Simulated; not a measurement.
# Sc5Al: a closer look at a trial structure

Aim: for this structure of Sc5Al, compute bands, density of states and charges, tighten the relaxation, compute its phonons and repeat the electronic structure at other levels of theory.

Program: an electronic-structure code. Level of theory: DFT PBE, scalar-relativistic, plane waves, PAW, unless a step names another level. These are calculated values, not measurements.

2 further runs of the same task are left out: 1 that didn't finish, 1 set aside as unsound or not needed.

### Step 1. The structure to begin with

It takes space group P4/mmm (No. 123, tetragonal). Conventional cell: a = 3.252 Å, b = 3.252 Å, c = 13.047 Å, α = 90.00°, β = 90.00°, γ = 90.00°. Sc (site symmetry 4mm) has 4 Al at 2.96 Å and 8 Sc at 3.25 to 3.28 Å as nearest neighbours. Sc (site symmetry 4mm) is surrounded by 12 Sc at 3.25 to 3.28 Å. Around Sc (site symmetry 4/mmm) lie 12 Sc at 3.25 to 3.26 Å. Al (site symmetry 4/mmm) is surrounded by 8 Sc at 2.96 Å and 4 Al at 3.25 Å.

As a file:

```
Sc Al
1.0
     3.25181    0.00000    0.00000
     0.00000    3.25181    0.00000
     0.00000    0.00000   13.04654
Sc Al
5 1
Cartesian
  0.0000 0.0000 8.3942
  1.6259 1.6259 10.7292
  0.0000 0.0000 0.0000
  1.6259 1.6259 2.3174
  0.0000 0.0000 4.6524
  1.6259 1.6259 6.5233
```

The cell was relaxed beforehand at this level, from a generated guess; it is a trial structure. At a tolerance of 0.05 Å it has space group P4/mmm (No. 123); it has 22.99 Å³/atom, an uncorrected energy of -0.13 eV/atom over the elements.

### Step 2. Bands, states and charges

input.yaml

```yaml
crystal:
  lattice:
    - [3.2518098717, 0.0, 0.0]
    - [0.0, 3.2518098717, 0.0]
    - [0.0, 0.0, 13.0465354508]
  atoms:
    - { symbol: Sc, position: [0.0, 0.0, 0.6434032611] }
    - { symbol: Sc, position: [0.5, 0.5, 0.8223780664] }
    - { symbol: Sc, position: [0.0, 0.0, 0.0] }
    - { symbol: Sc, position: [0.5, 0.5, 0.1776219336] }
    - { symbol: Sc, position: [0.0, 0.0, 0.3565967389] }
    - { symbol: Al, position: [0.5, 0.5, 0.5] }
basis:
  ecutwfc: 420
kpoints:
  mp_grid: { grid: [12, 12, 4] }
  band_path:
    path:
      - [[0.0, 0.0, 0.0], [0.0, 0.5, 0.0], [0.5, 0.5, 0.0], [0.0, 0.0, 0.0], [0.0, 0.0, 0.5], [0.0, 0.5, 0.5], [0.5, 0.5, 0.5], [0.0, 0.0, 0.5]]
      - [[0.0, 0.5, 0.0], [0.0, 0.5, 0.5]]
      - [[0.5, 0.5, 0.0], [0.5, 0.5, 0.5]]
    npoints: 14
hamiltonian:
  xc: pbe
scf:
  occupations: { method: gaussian, width: 0.1 }
  n_extra_bands: 15
output:
  forces: true
  stress: true
  eigenvalues: true
  populations: true
  dos: { projected: true, de: 0.02, nscf_kmesh: { grid: [15, 15, 5] } }
  bader: true
  write_density: true
  write_potential: true
  elf: true
  volumetric_format: npy
```

Launch:

```console
> dft run input.yaml --threads 1 --pin off --max-ram 2560MiB --backend cpu --events-out ev --progress --plain --runs-dir out
```

The program printed:

```text
Warning: RAYON_NUM_THREADS=1 ignored (pool sized by the plan → 1); use --threads N
scf.n_extra_bands = 15 over 29 filled bands (N_el = 58.0): the run solves 44 bands
Engine: dft, aarch64-unknown-linux-gnu
Pseudopotentials: kind: paw
Pseudopotential: Sc, paw, valence charge 11, recommended cutoff 420 eV (normal), Sc.paw
Pseudopotential: Al, paw, valence charge 3, recommended cutoff 420 eV (normal), Al.paw
Functional definition: PBE
  parameter kappa = 0.804
  parameter beta = 0.06672455060314922
  exchange = pbe_x(kappa = kappa, mu = beta*pi^2/3)
  correlation = pbe_c(beta = beta)
Crystal: 6 atoms, lattice volume = 137.958 Å³
Basis set: ecut = 420 eV, 2723 PW (Γ), exchange–correlation on 48×48×180 points (8 copies of the dense FFT grid, shifted against one another)
Bands: 44, of which v1, the nominal top of the filled ones, is band 29 counted from 1 (28 counted from 0)
Symmetry: 16 space group operations
Space group: P4/mmm (ITA 123), of the structure as read, at distance tolerance 5.2e-5 Å
k-points: 84 of 576
Non-local potential: Sc, projectors of the file, l = 0: 3, l = 1: 2, l = 2: 3, l = 3: 1
Non-local potential: Al, projectors of the file, l = 0: 2, l = 1: 2, l = 2: 1
PAW form: soft (Blöchl's): semilocal exchange-correlation on the pseudo side does not see the compensation charge
PAW one-centre angular grid: Sc, 590 points (default); XC on 64 Gauss nodes
PAW one-centre angular grid: Al, 110 points (default); XC on 64 Gauss nodes
Initial density: superposition of atomic densities (neutral atoms: chi_scale 0, normalization atom), corrected by the library's trained network
Initial wavefunctions: pseudopotential atomic-orbital guess
Functional: x = pbe(κ = 0.804, μ = 0.2195149727645171), c = pbe(β = 0.06672455060314922)
SCF iter   1: F=—  HF=-11217.377164 eV  |F-HF|=—  |Δ(HF+E_count)|=         —  Δρ=4.90e-3  dr2=3.23e-1  ethr=1.77e-3  ⟨swp⟩=4.9  Hψ=14397  notcnv=0
preconditioner: auto → Kerker (q_TF=auto, 2.361 Å⁻¹)  [metal: Δε(μ)=0.007 eV  Ē_g=3.508 eV  σ=0.100 eV  W_gap=0.04  n_scr=28 (ndim 8)  ℏωp=13.4 eV  f_vac=0.000  D(μ)=8.64/eV (n_scr^D=92)]
SCF iter   2: F=—  HF=-11217.367578 eV  |F-HF|=—  |Δ(HF+E_count)|=   9.59e-3  Δρ=2.18e-3  dr2=5.45e-2  ethr=5.57e-4  ⟨swp⟩=1.0  Hψ=4368  notcnv=0  defer=2
SCF iter   3: F=—  HF=-11217.365675 eV  |F-HF|=—  |Δ(HF+E_count)|=   1.90e-3  Δρ=4.16e-4  dr2=5.03e-4  ethr=9.40e-5  ⟨swp⟩=1.0  Hψ=3190  notcnv=0  defer=2
SCF iter   4: F=—  HF=-11217.365624 eV  |F-HF|=—  |Δ(HF+E_count)|=   5.07e-5  Δρ=9.50e-5  dr2=1.47e-5  ethr=8.67e-7  ⟨swp⟩=1.6  Hψ=3448  notcnv=0  defer=2
SCF iter   5: F=—  HF=-11217.365517 eV  |F-HF|=—  |Δ(HF+E_count)|=   1.07e-4  Δρ=2.73e-5  dr2=1.59e-6  ethr=2.53e-8  ⟨swp⟩=2.4  Hψ=5480  notcnv=0  defer=3
SCF iter   6: F=-11217.365517 eV  HF=-11217.365517 eV  |F-HF|=4.85e-8  |Δ(HF+E_count)|=   2.42e-7  Δρ=4.89e-6  dr2=7.43e-8  ethr=1.72e-10  ⟨swp⟩=9.8  Hψ=22505  notcnv=0
SCF 1 converged in 6 iterations: F = -11217.365517 eV  dr2 = 7.43e-8
NSCF: frozen V_eff on 129 k-points
NSCF: frozen V_eff on 108 k-points
SCF converged after 6 iterations
Free energy (F): -11217.365517 eV
Harris-Foulkes:  -11217.365517 eV  (|F-HF|=4.85e-8)
Internal energy: -11217.322869 eV  (E = F + TS)
E sigma→0 (E₀):  -11217.344193 eV
Entropy (-TS):   -0.042648 eV (-7.108 meV/atom)
Fermi energy:    9.236095 eV
--- Per-component energies (eV) ---
  E_band       = -831.733833
  E_kinetic    = 1325.037902
  E_local      = -4511.249825  (includes V_loc(G=0)·N_el)
  E_nonlocal   = 426.627952
  E_hartree    = 1592.631514
  E_xc         = -560.291722
  E_vxc        = -673.239465  (∫ρ·V_xc dr)
  E_paw        = -5244.999039  (= ΣΔE_a)
  E_vpaw       = -584.177435  (= ΣTr[D̂ρ^β])
  E_aug_tail   = 0.000049  (compensation charges beyond the density's cutoff)
  E_ewald      = -4245.079700
  E_smearing   = -0.042648  (= −TS)
  E_closure    = -0.000000  (closes the sum)
  Σ components = -11217.365517   (vs F -11217.365517, Δ=0.00e0)
--- Forces (eV/Å), atoms counted from 1 ---
  atom   1  Sc     0.00000000     0.00000000    -0.00240328
  atom   2  Sc    -0.00000000     0.00000000     0.00757309
  atom   3  Sc    -0.00000000     0.00000000     0.00000000
  atom   4  Sc     0.00000000     0.00000000    -0.00757309
  atom   5  Sc    -0.00000000     0.00000000     0.00240328
  atom   6  Al     0.00000000    -0.00000000     0.00000000
  max |Σ_I F_I| component: 1.73e-18 eV/Å
--- Stress (GPa, compression-positive) ---
        0.008718       0.000000       0.000000
        0.000000       0.008718       0.000000
        0.000000       0.000000       0.008857
  P = ⅓ Tr σ = 0.0088 GPa (0.088 kbar)
--- Band table (eV; the first three rows and the last of 84) ---
  k-point 0: bands = ["-40.2179", "-40.2154", "-40.1692", "-40.1317", "-40.1121", "-18.9568", "-18.9336", "-18.8328", "-18.7480", "-18.7480", "-18.7411", "-18.7411", "-18.7240", "-18.6980", "-18.6980", "-18.6426", "-18.6426", "-18.6288", "-18.6058", "-18.6058", "1.8746", "4.4833", "4.7042", "6.5662", "6.9134", "7.9920", "8.6897", "9.0604", "9.3342", "10.0948", "10.5379", "10.6070", "10.7456", "10.9110", "10.9110", "10.9563", "10.9563", "10.9709", "11.7783", "11.7783", "11.9034", "12.0190", "12.0190", "12.0776"]
  k-point 1: bands = ["-40.2177", "-40.2157", "-40.1691", "-40.1318", "-40.1121", "-18.9636", "-18.9213", "-18.8418", "-18.7473", "-18.7473", "-18.7420", "-18.7420", "-18.7189", "-18.6978", "-18.6978", "-18.6427", "-18.6427", "-18.6303", "-18.6058", "-18.6058", "1.8764", "4.2992", "5.0342", "6.1327", "7.2358", "7.9774", "8.7102", "8.9820", "9.4326", "10.0244", "10.5646", "10.5684", "10.7429", "10.8358", "10.8358", "11.0620", "11.0927", "11.0927", "11.5681", "11.5681", "11.7247", "12.1660", "12.2367", "12.2367"]
  k-point 2: bands = ["-40.2173", "-40.2162", "-40.1691", "-40.1318", "-40.1120", "-18.9679", "-18.9097", "-18.8522", "-18.7463", "-18.7463", "-18.7432", "-18.7432", "-18.7142", "-18.6975", "-18.6975", "-18.6429", "-18.6429", "-18.6319", "-18.6057", "-18.6057", "1.8782", "4.2080", "5.5198", "5.5924", "7.4236", "7.9562", "8.7396", "8.9136", "9.5256", "9.9453", "10.5676", "10.5940", "10.6770", "10.8044", "10.8044", "11.2299", "11.2844", "11.2844", "11.3304", "11.3304", "11.5283", "12.2131", "12.2885", "12.3784"]
  k-point 83: bands = ["-40.1709", "-40.1692", "-40.1086", "-40.0947", "-40.0946", "-18.9697", "-18.9697", "-18.9546", "-18.9546", "-18.8982", "-18.8982", "-18.8269", "-18.8205", "-18.8205", "-18.7995", "-18.7619", "-18.7619", "-18.7504", "-18.7280", "-18.7257", "6.3116", "7.4147", "7.4147", "7.4868", "7.9123", "8.2076", "8.2155", "8.7848", "8.7848", "9.0816", "9.0816", "10.0214", "10.0214", "10.0678", "10.3954", "10.3954", "11.0372", "11.7853", "11.7853", "11.9373", "12.6812", "12.8121", "12.9674", "13.2924"]
--- Löwdin populations: 6 sites ---
  site symbol       q [e]
     0     Sc     10.6272
     1     Sc     10.8229
     2     Sc     10.8649
     3     Sc     10.8229
     4     Sc     10.6272
     5     Al      3.6819
  spilling = 0.009538 (of n_electrons = 58.000000)
--- Bader charges: 6 sites ---
  site symbol  charge [e]  shift [e] shared [e]
     0     Sc      0.7185     0.0000     0.6107
     1     Sc      0.1955     0.0000     0.1088
     2     Sc      0.1241     0.0000    -0.0017
     3     Sc      0.1955     0.0000     0.1088
     4     Sc      0.7185     0.0000     0.6107
     5     Al     -1.4372     0.0000    -1.4372
  maxima off the nuclei: 8, with 0.5148 electrons
  on the straight line to a nucleus their density falls by 5.7e-4 to 2.0e-3 of itself; PAW files or a low cutoff
  can make one that falls by little (a run on other files and one at a higher cutoff tell): if they did, read the shared
  charge, to which what the maxima have on the atom's side is counted
  estimated error of the sums over rays = 6.2e-4 e
```

Wall time 1.8 min (1 thread of Arm Neoverse V1, shared host); peak memory 0.74 GiB.

Per atom:

| atom | Löwdin electrons |
| --- | --- |
| Sc1 | 10.63 |
| Sc2 | 10.82 |
| Sc3 | 10.86 |
| Sc4 | 10.82 |
| Sc5 | 10.63 |
| Al6 | 3.68 |

The Löwdin counts miss 0.55 of the 58 electrons, which the atomic orbitals do not span, so they are no charges.

bands.tsv at the labelled points (eV, zero at the Fermi level; the bands nearest the Fermi level):

```
point  band 25  band 26  band 27  band 28  band 29  band 30  band 31  band 32
    Γ    -2.32    -1.24    -0.55    -0.18     0.10     0.86     1.30     1.37
    X    -1.78    -1.35    -0.80    -0.41     0.15     0.19     0.29     0.64
    M    -1.39    -1.15    -0.90    -0.52    -0.52     0.06     0.06     0.41
    Γ    -2.32    -1.24    -0.55    -0.18     0.10     0.86     1.30     1.37
    Z    -1.81    -1.28    -0.50    -0.32     0.29     0.71     1.33     1.36
    R    -1.77    -1.36    -0.77    -0.36     0.17     0.18     0.19     0.57
    A    -1.32    -1.03    -1.02    -0.45    -0.45    -0.15    -0.15     0.79
    Z    -1.81    -1.28    -0.50    -0.32     0.29     0.71     1.33     1.36
    X    -1.78    -1.35    -0.80    -0.41     0.15     0.19     0.29     0.64
    R    -1.77    -1.36    -0.77    -0.36     0.17     0.18     0.19     0.57
    M    -1.39    -1.15    -0.90    -0.52    -0.52     0.06     0.06     0.41
    A    -1.32    -1.03    -1.02    -0.45    -0.45    -0.15    -0.15     0.79
```

Counts of states by energy window (eV from the Fermi level), total and by projection:

| from | to | total | Sc 4s | Sc 3d | Al 3p |
| --- | --- | --- | --- | --- | --- |
| -7 | -6 | 0.49 | 0.15 | 0.03 | 0.09 |
| -6 | -5 | 0.58 | 0.10 | 0.07 | 0.13 |
| -5 | -4 | 0.99 | 0.40 | 0.13 | 0.15 |
| -4 | -3 | 1.42 | 0.78 | 0.21 | 0.26 |
| -3 | -2 | 2.39 | 1.09 | 0.64 | 0.51 |
| -2 | -1 | 4.55 | 1.04 | 2.56 | 0.73 |
| -1 | 0 | 7.47 | 0.45 | 5.97 | 0.56 |
| 0 | 1 | 8.69 | 0.32 | 7.43 | 0.28 |
| 1 | 2 | 9.85 | 0.29 | 8.83 | 0.24 |

The solved bands begin to run out at 2.6 eV, so nothing above is shown.

Below -7 eV lie 40 or so more states.

Density in a lattice plane of the grid's cell (edges 3.25 and 13.05 Å, at 0.500 of the third edge), which holds Sc and Al.

Ten even steps from '0' (0.07 e/Å³) to '9' (6.52 e/Å³):
```
000000
000000
003930
004940
000000
000000
000000
000000
000000
000000
000000
000000
000000
000000
000000
004940
003930
000000
000000
000000
```
Columns run along the first of these edges and rows up along the second, over one cell in 6 and 20 even steps from the bottom left corner. Atoms in the plane (fractional): Sc at (0.50, 0.82), Sc at (0.50, 0.18), Al at (0.50, 0.50).

ELF in the same plane.

Ten even steps from ' ' (0.10) to '@' (0.81):
```
++++++++++++
%%--  ..  --
--  %%**%%  
::  %%==%%  
##::  ::  ::
**++==--==++
..--##%%##--
--++%%@@%%++
##%%**--**%%
%%%%  ==  %%
##%%**--**%%
--++%%@@%%++
..--##%%##--
**++==--==++
##::  ::  ::
::  %%==%%  
--  %%**%%  
%%--  ..  --
++++++++++++
..--##@@##--
```
Columns run along the first of these edges and rows up along the second, over one cell in 6 and 20 even steps from the bottom left corner. Atoms in the plane (fractional): Sc at (0.50, 0.82), Sc at (0.50, 0.18), Al at (0.50, 0.50).

Both are smooth fields of the valence electrons: close to the nuclei they are not physical.

Maxima of ELF outside the ion cores: 0.82 beside Al, off the lines to its neighbours, 1.2 Å from Al; 0.78 between the atoms, 2.1 Å from Sc; 0.73 on the Al–Al line, 1.1 Å from Al.

[end of part 1 of 4]
